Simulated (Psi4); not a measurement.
# A workflow on C2H4O2Si (SMILES C=C1O[SiH2]O1), part 2 of 3

Psi4 1.11. The steps go on from the part before.

## Step 4: The doublet cation: a structure relaxation at U-wB97X-D/def2-SVPD (density fitting) (run 3)

input.dat

```
memory 1.6 GB

molecule mol {
  1 2
  C      0.532192     1.371240    -1.140090
  C      0.160026     0.390418    -0.328976
  O     -0.581442     0.481934     0.830228
  Si    -0.447140    -1.209425     0.993971
  O      0.424636    -0.957719    -0.449010
  H      0.244732     2.393900    -0.911064
  H      1.120323     1.140965    -2.024397
  H     -1.711080    -1.963041     0.848040
  H      0.354678    -1.673325     2.146647
  units angstrom
  symmetry c1
}

set globals {
  basis def2-SVPD
  reference uks
  geom_maxiter 50
}

E, wfn = optimize('wb97x-d', return_wfn=True)
print_variables()
```

Started as:

```
$ psi4 input.dat output.dat -n 1
```

output.dat:

```text
Psi4 1.11 release

gradient() will perform analytic gradient computation.

   => Loading Basis Set <=

    Name: DEF2-SVPD
    Role: ORBITAL
    Keyword: BASIS

   => WB97X-D: Empirical Dispersion <=

    Chai and Head-Gordon Dispersion Correction

        s6 =       1.000000

         ---------------------------------------------------------
                                   SCF
                              UKS Reference
                        1 Threads,   1525 MiB Core
         ---------------------------------------------------------

  ==> Geometry <==

    Molecular point group: c1
    Full point group: C1

    Geometry (in Angstrom), charge = 1, multiplicity = 2:

       Center              X                  Y                   Z               Mass
    ------------   -----------------  -----------------  -----------------  -----------------
         C            0.608356919029     1.603160283530    -1.325738424659    12.000000000000
         C            0.236190919029     0.622338283530    -0.514624424659    12.000000000000
         O           -0.505277080971     0.713854283530     0.644579575341    15.994914619570
[... 5 lines of this table left out ...]
         H            0.430842919029    -1.441404716470     1.960998575341     1.007825032230

  Running in c1 symmetry.

  Rotational constants: A =      0.39570  B =      0.11975  C =      0.09508 [cm^-1]
  Rotational constants: A =  11862.68828  B =   3590.00653  C =   2850.55688 [MHz]
  Nuclear repulsion =  229.199219686557143

  Charge       = 1
  Multiplicity = 2
  Electrons    = 45
  Nalpha       = 23
  Nbeta        = 22

  ==> Algorithm <==

  SCF Algorithm Type is DF.
  DIIS enabled.
  MOM disabled.
  Fractional occupation disabled.
  Guess Type is SAD.
  Energy threshold   = 1.00e-08
  Density threshold  = 1.00e-08
  Integral threshold = 1.00e-12

  ==> Primary Basis <==

  Basis Set: DEF2-SVPD
    Blend: DEF2-SVPD
    Number of shells: 60
    Number of basis functions: 142
    Number of Cartesian functions: 152
    Spherical Harmonics?: true
    Max angular momentum: 2

  ==> DFT Potential <==

   => LibXC <=

    Version 7.1.2

   => Composite Functional: WB97X-D <=

    wB97X-D Hyb-GGA Exchange-Correlation Functional

    Deriv               =              1
    GGA                 =           TRUE
    Meta                =          FALSE

    Exchange Hybrid     =           TRUE
    MP2 Hybrid          =          FALSE

   => Exchange-Correlation Functionals <=

    1.0000   wB97X-D range-separated functional

   => Exact (HF) Exchange <=

    0.7780            HF,LR [omega = 0.2000]
    0.2220               HF

   => LibXC Density Thresholds  <==

    XC_HYB_GGA_XC_WB97X_D:  1.00E-14

   => Molecular Quadrature <=

    Radial Scheme          =       TREUTLER
    Pruning Scheme         =           NONE
    Nuclear Scheme         =       TREUTLER

    Blocking Scheme        =         OCTREE
    BS radius alpha        =              1
    Pruning alpha          =              1
    Radial Points          =             75
    Spherical Points       =            302
    Total Points           =         194652
    Total Blocks           =           1499
    Max Points             =            256
    Max Functions          =            141
    Weights Tolerance      =       1.00E-15

   => Loading Basis Set <=

    Name: (DEF2-SVPD AUX)
    Role: JKFIT
    Keyword: DF_BASIS_SCF

  ==> Integral Setup <==

  DFHelper Memory: AOs need 0.231 GiB; user supplied 0.424 GiB.
  SCF_SUBTYPE=INCORE selected. In-core MEM_DF algorithm will be used.
  Using in-core AOs.

  ==> MemDFJK: Density-Fitted J/K Matrices <==

    J tasked:                   Yes
    K tasked:                   Yes
    wK tasked:                  Yes
    Omega:                2.000E-01
    Memory [MiB]:               434
    Algorithm:                 Core
    Schwarz Cutoff:           1E-12
    Mask sparsity (%):       0.9324
    Fitting Condition:        1E-10

   => Auxiliary Basis Set <=

  Basis Set: (DEF2-SVPD AUX)
    Blend: DEF2-UNIVERSAL-JKFIT
    Number of shells: 162
    Number of basis functions: 504
    Number of Cartesian functions: 599
    Spherical Harmonics?: true
    Max angular momentum: 4

  Cached 100.0% of DFT collocation blocks in 0.693 [GiB].

  Minimum eigenvalue in the overlap matrix is 5.6576919716E-05.
  Reciprocal condition number of the overlap matrix is 5.8433550897E-06.
    Using symmetric orthogonalization.

  ==> Pre-Iterations <==

  SCF Guess: Superposition of Atomic Densities via on-the-fly atomic UHF (no occupation information).

   -------------------------
    Irrep   Nso     Nmo
   -------------------------
     A        142     142
   -------------------------
    Total     142     142
   -------------------------

  ==> Iterations <==

                           Total Energy        Delta E     RMS |[F,P]|

[... 5 lines left out ...]
   @DF-UKS iter   5:  -517.91989050596328   -1.02406e-03   5.54726e-05 DIIS
[... 5 lines left out ...]
   @DF-UKS iter  11:  -517.92016782655958   -4.36717e-09   1.80372e-07 DIIS
[... 13 lines left out ...]
   @S^2 Expected:                7.500000000E-01
[... 53 lines left out ...]
    Nuclear Repulsion Energy =            229.1992196865571429
[... 5 lines left out ...]
    Total Energy =                       -517.9201678272522713
[... 150 lines left out ...]
	Measures of convergence in internal coordinates in au.
[... 148 lines left out ...]
   @DF-UKS iter   1:  -517.93462497596443   -1.21758e-01   4.01666e-04 DIIS/ADIIS
[... 5 lines left out ...]
   @DF-UKS iter   7:  -517.93699581323779   -7.50740e-07   1.74947e-06 DIIS
[... 5 lines left out ...]
   @DF-UKS iter  13:  -517.93699589013909   -1.59162e-12   3.00022e-09 DIIS
[... 13 lines left out ...]
   @S   Observed:                5.000000000E-01
[... 15 lines left out ...]
    DFT Exchange-Correlation Energy =     -35.4968932624408779
[... 28 lines left out ...]
 Dipole Z            :          0.4821650           -0.6706214           -0.1884564
[... 169 lines left out ...]
    Weights Tolerance      =       1.00E-15
[... 43 lines left out ...]
   @DF-UKS iter   4:  -517.94056855467704   -8.93558e-06   1.23306e-05 DIIS
[... 5 lines left out ...]
   @DF-UKS iter  10:  -517.94057265498259   -1.11299e-10   1.91444e-08 DIIS
[... 13 lines left out ...]
   @S   Expected:                5.000000000E-01
[... 15 lines left out ...]
    Two-Electron Energy =                 444.5468954125865366
[... 28 lines left out ...]
 Dipole Y            :         -0.8360340            0.8358250           -0.0002090
[... 100 lines left out ...]
	  Convergence Criteria     1.00e-06 *    3.00e-04 *             o    1.20e-03 *             o
[... 94 lines left out ...]
   @DF-UKS iter   3:  -517.94097835769071   -3.21667e-05   8.08704e-06 DIIS
[... 5 lines left out ...]
   @DF-UKS iter   9:  -517.94097889406567   -2.45564e-11   8.64077e-09 DIIS
[... 13 lines left out ...]
   @S   Observed:                5.000000000E-01
[... 15 lines left out ...]
    DFT Exchange-Correlation Energy =     -35.4963292292300423
[... 28 lines left out ...]
 Dipole Z            :          0.7151432           -0.7090396            0.0061036
[... 169 lines left out ...]
    Weights Tolerance      =       1.00E-15
[... 25 lines left out ...]
   @DF-UKS iter   4:  -517.94108915796949   -6.21811e-08   1.15368e-06 DIIS
[... 5 lines left out ...]
  Energy and wave function converged.
[... 14 lines left out ...]
    Final Occupation by Irrep:
[... 14 lines left out ...]
    Empirical Dispersion Energy =          -0.0024183121827353
[... 70 lines left out ...]
    Weights Tolerance      =       1.00E-15
[... 146 lines left out ...]
                           Total Energy        Delta E     RMS |[F,P]|
[... 6 lines left out ...]
   @DF-UKS iter   5:  -517.94110282877512   -7.61133e-10   5.94788e-08 DIIS
[... 13 lines left out ...]
   @S^2 Expected:                7.500000000E-01
[... 15 lines left out ...]
    Nuclear Repulsion Energy =            227.4752461632259326
[... 5 lines left out ...]
    Total Energy =                       -517.9411028289256365
[... 118 lines left out ...]
	Measures of convergence in internal coordinates in au.
[... 99 lines left out ...]
   @DF-UKS iter   1:  -517.94110486337513    1.46928e-03   3.38644e-06 DIIS
[... 5 lines left out ...]
   @DF-UKS iter   7:  -517.94110499038879   -2.70575e-11   8.94338e-09 DIIS
[... 13 lines left out ...]
   @S   Observed:                5.000000000E-01
[... 53 lines left out ...]
    DFT Exchange-Correlation Energy =     -35.4949592828648761
[... 28 lines left out ...]
 Dipole Z            :          0.7646296           -0.7321428            0.0324868
[... 25 lines left out ...]
  Nuclear repulsion =  227.510728255812438

   => Molecular Quadrature <=

    Radial Scheme          =       TREUTLER
    Pruning Scheme         =           NONE
    Nuclear Scheme         =       TREUTLER

    Blocking Scheme        =         OCTREE
    BS radius alpha        =              1
    Pruning alpha          =              1
    Radial Points          =             75
    Spherical Points       =            302
    Total Points           =         194831
    Total Blocks           =           1516
    Max Points             =            256
    Max Functions          =            141
    Weights Tolerance      =       1.00E-15

  -Total Gradient:
     Atom            X                  Y                   Z
    ------   -----------------  -----------------  -----------------
       1       -0.000011033802    -0.000028541975     0.000023943672
       2       -0.000020076191    -0.000049477508     0.000039290755
       3       -0.000030873074    -0.000005682153     0.000052443503
[... 5 lines of this table left out ...]
       9       -0.000058469883    -0.000112696064     0.000080868560

	total time  =          6 seconds =       0.10 minutes

    			-----------------------------------------

    			 OPTKING 3.0: for geometry optimizations

    			        with contributions from

    			-----------------------------------------

	                            ===> Fragment 1 <==

	 Z (Atomic Numbers)          Masses                          Geom
	       6.000000            12.000000          1.17137193  3.08665480 -2.55246561
	       6.000000            12.000000          0.41934361  1.10499679 -0.91376439
	       8.000000            15.994915         -0.91004518  1.39289578  1.13692621
[... 5 lines of this table left out ...]
	       1.000000             1.007825          0.93908258 -2.62558493  3.69337975

	 - Coordinate -           - BOHR/RAD -       - ANG/DEG -
	 R(1,2)           =         2.679152           1.417746
	 R(1,6)           =         2.059847           1.090024
	 R(1,7)           =         2.059847           1.090024
[... 48 lines of this table left out ...]
	 D(5,2,4,9)       =         1.570788          89.999522

	        --- Internal Coordinate Step in ANG or DEG, aJ/ANG or AJ/DEG ---
	-------------------------------------------------------------------------------
	           Coordinate      Previous         Force          Change          New
	           ----------      --------        ------          ------        ------
	               R(1,2)       1.41775       -0.00025       -0.00010       1.41764
	               R(1,6)       1.09002       -0.00001       -0.00000       1.09002
	               R(1,7)       1.09002       -0.00001       -0.00000       1.09002
[... 48 lines of this table left out ...]
	           D(5,2,4,9)      89.99952        0.00000        0.00071      90.00023
	-------------------------------------------------------------------------------

	                                 ==> Convergence Check <==

	Measures of convergence in internal coordinates in au.

	Criteria marked as inactive (o), active & met (*), and active & unmet ( ).

	----------------------------------------------------------------------------------------------
	   Step    Total Energy     Delta E     Max Force     RMS Force      Max Disp      RMS Disp
	----------------------------------------------------------------------------------------------
	  Convergence Criteria     1.00e-06 *    3.00e-04 *             o    1.20e-03 *             o
	----------------------------------------------------------------------------------------------
	     7    -517.94110499   -2.16e-06      7.56e-05 *    2.22e-05 o    7.53e-04 *    2.08e-04 o  ~
	----------------------------------------------------------------------------------------------

Next Geometry in Ang
	Fragment 1 (Ang)

	    C   0.6197849247   1.6331686717  -1.3505236198
	    C   0.2218535398   0.5846033301  -0.4834185758
	    O  -0.4816401808   0.7369450753   0.6017508486
[... 5 lines of this table left out ...]
	    H   0.4973206037  -1.3889622404   1.9542517083

    Final optimized geometry and variables:
    Molecular point group: c1
    Full point group: C1

    Geometry (in Angstrom), charge = 1, multiplicity = 2:

    C            0.619863328348     1.633387376434    -1.350706629566
    C            0.221907080822     0.584739117222    -0.483543289678
    O           -0.481575167889     0.737088704284     0.601635442654
[... 5 lines of this table left out ...]
    H            0.496941098612    -1.389399710823     1.954452391868

  Variable Map:
  ----------------------------------------------------------------------------
  "CURRENT ENERGY"                       =>    -517.941104990389
  "CURRENT REFERENCE ENERGY"             =>    -517.941104990389
  "DD SOLVATION ENERGY"                  =>       0.000000000000
  "DFT FUNCTIONAL TOTAL ENERGY"          =>    -517.938686801552
  "DFT TOTAL ENERGY"                     =>    -517.941104990389
  "DFT VV10 ENERGY"                      =>       0.000000000000
  "DFT XC ENERGY"                        =>     -35.494959282865
  "DISPERSION CORRECTION ENERGY"         =>      -0.002418188837
  "GRID ELECTRONS ALPHA"                 =>      23.000000005113
  "GRID ELECTRONS BETA"                  =>      22.000002259625
  "GRID ELECTRONS TOTAL"                 =>      45.000002264739
  "NUCLEAR REPULSION ENERGY"             =>     227.510728255812
  "ONE-ELECTRON ENERGY"                  =>   -1153.469792772888
  "OPTIMIZATION ITERATIONS"              =>       7.000000000000
  "PCM POLARIZATION ENERGY"              =>       0.000000000000
  "PE ENERGY"                            =>       0.000000000000
  "SCF ITERATION ENERGY"                 =>    -517.941104990389
  "SCF ITERATIONS"                       =>       7.000000000000
  "SCF TOTAL ENERGY"                     =>    -517.941104990389
  "TWO-ELECTRON ENERGY"                  =>     443.515336998389
  "WB97X-D DISPERSION CORRECTION ENERGY" =>      -0.002418188837
  "XC GRID RADIAL POINTS"                =>      75.000000000000
  "XC GRID SPHERICAL POINTS"             =>     302.000000000000
  "XC GRID TOTAL POINTS"                 =>  194831.000000000000

  Array Variable Map:
  ----------------------------------------------------------------------------
  "-D GRADIENT"                          =>      -0.000040289356 ... 0.000111164690 9 by 3
  "CURRENT DIPOLE"                       =>      -0.014920653730 ... 0.032486832975 1 by 3
  "CURRENT GRADIENT"                     =>      -0.000011033802 ... 0.000080868560 9 by 3
  "DFT TOTAL GRADIENT"                   =>      -0.000011033802 ... 0.000080868560 9 by 3
  "SCF DIPOLE"                           =>      -0.014920653730 ... 0.032486832975 1 by 3
  "SCF TOTAL ENERGIES"                   =>    -517.942574140745 ... -517.941104990389 1 by 8
  "SCF TOTAL GRADIENT"                   =>      -0.000011033802 ... 0.000080868560 9 by 3

    Psi4 run time: 0:02:46.54

[set-up sections that repeat, and orbital energies of the middle runs, are left out above]
```

On the terminal:

```text
Optimizer: Optimization complete!
```

Wall time 2.8 min (1 thread of Intel Xeon Platinum 8375C at 2.90GHz (Ice Lake), shared host); peak memory 1.3 GiB.

Steps, from the record of the run:

| step | energy from the first frame kept (eV) | largest force (eV/Å) |
| --- | --- | --- |
| 0 | 0.0000 | 7.8462 |
| 1 | -0.4579 | 2.6183 |
| 2 | -0.5552 | 0.6074 |
| 3 | -0.5663 | 0.3015 |
| 4 | -0.5693 | 0.0622 |
| 5 | -0.5697 | 0.0207 |
| 6 | -0.5697 | 0.0126 |

After the run. Bond lengths: C1–C2 1.418 Å, C2–O3 1.302 Å, O3–Si4 1.778 Å, C2–O5 1.302 Å, Si4–O5 1.778 Å, C1–H6 1.090 Å, C1–H7 1.090 Å, Si4–H8 1.466 Å, Si4–H9 1.466 Å. Some angles: C1–C2–O3 125.1°, C1–C2–O5 125.1°, O3–C2–O5 109.8°, C2–O3–Si4 88.3°, O3–Si4–O5 73.6°, C2–O5–Si4 88.3°, C2–C1–H6 119.1°, C2–C1–H7 119.1°, O3–Si4–H8 112.5°, O3–Si4–H9 112.5°.

## Step 5: The doublet anion: the energy at U-wB97X-D/def2-SVPD (density fitting) (run 4)

c2h4o2si.py

```python
import psi4

psi4.set_memory('1600 MB')
psi4.set_num_threads(1)
psi4.core.set_output_file('run.log', False)

molecule = psi4.geometry("""
-1 2
C      0.532192     1.371240    -1.140090
C      0.160026     0.390418    -0.328976
O     -0.581442     0.481934     0.830228
Si    -0.447140    -1.209425     0.993971
O      0.424636    -0.957719    -0.449010
H      0.244732     2.393900    -0.911064
H      1.120323     1.140965    -2.024397
H     -1.711080    -1.963041     0.848040
H      0.354678    -1.673325     2.146647
symmetry c1
""")

psi4.set_options({
    'reference': 'uks',
})

e, wfn = psi4.energy('wb97x-d/def2-SVPD', return_wfn=True)
print('E =', round(e, 9))
```

Started as:

```
$ python c2h4o2si.py
```

run.log, cut to the lines that bear on the results:

```text
[...]
  Running in c1 symmetry.
[...]
  Nuclear repulsion =  229.199219686557143
[...]
  Multiplicity = 2
[...]
  Nalpha       = 24
  Nbeta        = 23
[...]
    Number of basis functions: 142
[...]
   @DF-UKS iter   1:  -517.71633879519595    4.78236e-02   6.25141e-03 DIIS/ADIIS
[...]
   @DF-UKS iter  14:  -518.12943926542391   -7.88996e-07   9.94276e-07 DIIS
[...]
   @S^2 Observed:                7.536777203E-01
[...]
  @DF-UKS Final Energy:  -518.12943926542391
   => Energetics <=
    Nuclear Repulsion Energy =            229.1992196865571429
    One-Electron Energy =               -1177.1744052088479293
    Two-Electron Energy =                 465.6440978772180870
    DFT Exchange-Correlation Energy =     -35.7959609825668750
    Empirical Dispersion Energy =          -0.0023906377844414
    VV10 Nonlocal Energy =                  0.0000000000000000
    Total Energy =                       -518.1294392654239118
[...]
```

Standard output:

```text
E = -518.129439265
```

Run time: 26 s. Hardware: 1 thread of Intel Xeon Platinum 8375C at 2.90GHz (Ice Lake), shared host; peak memory 1.2 GiB.

(Continued in part 3 of 3.)
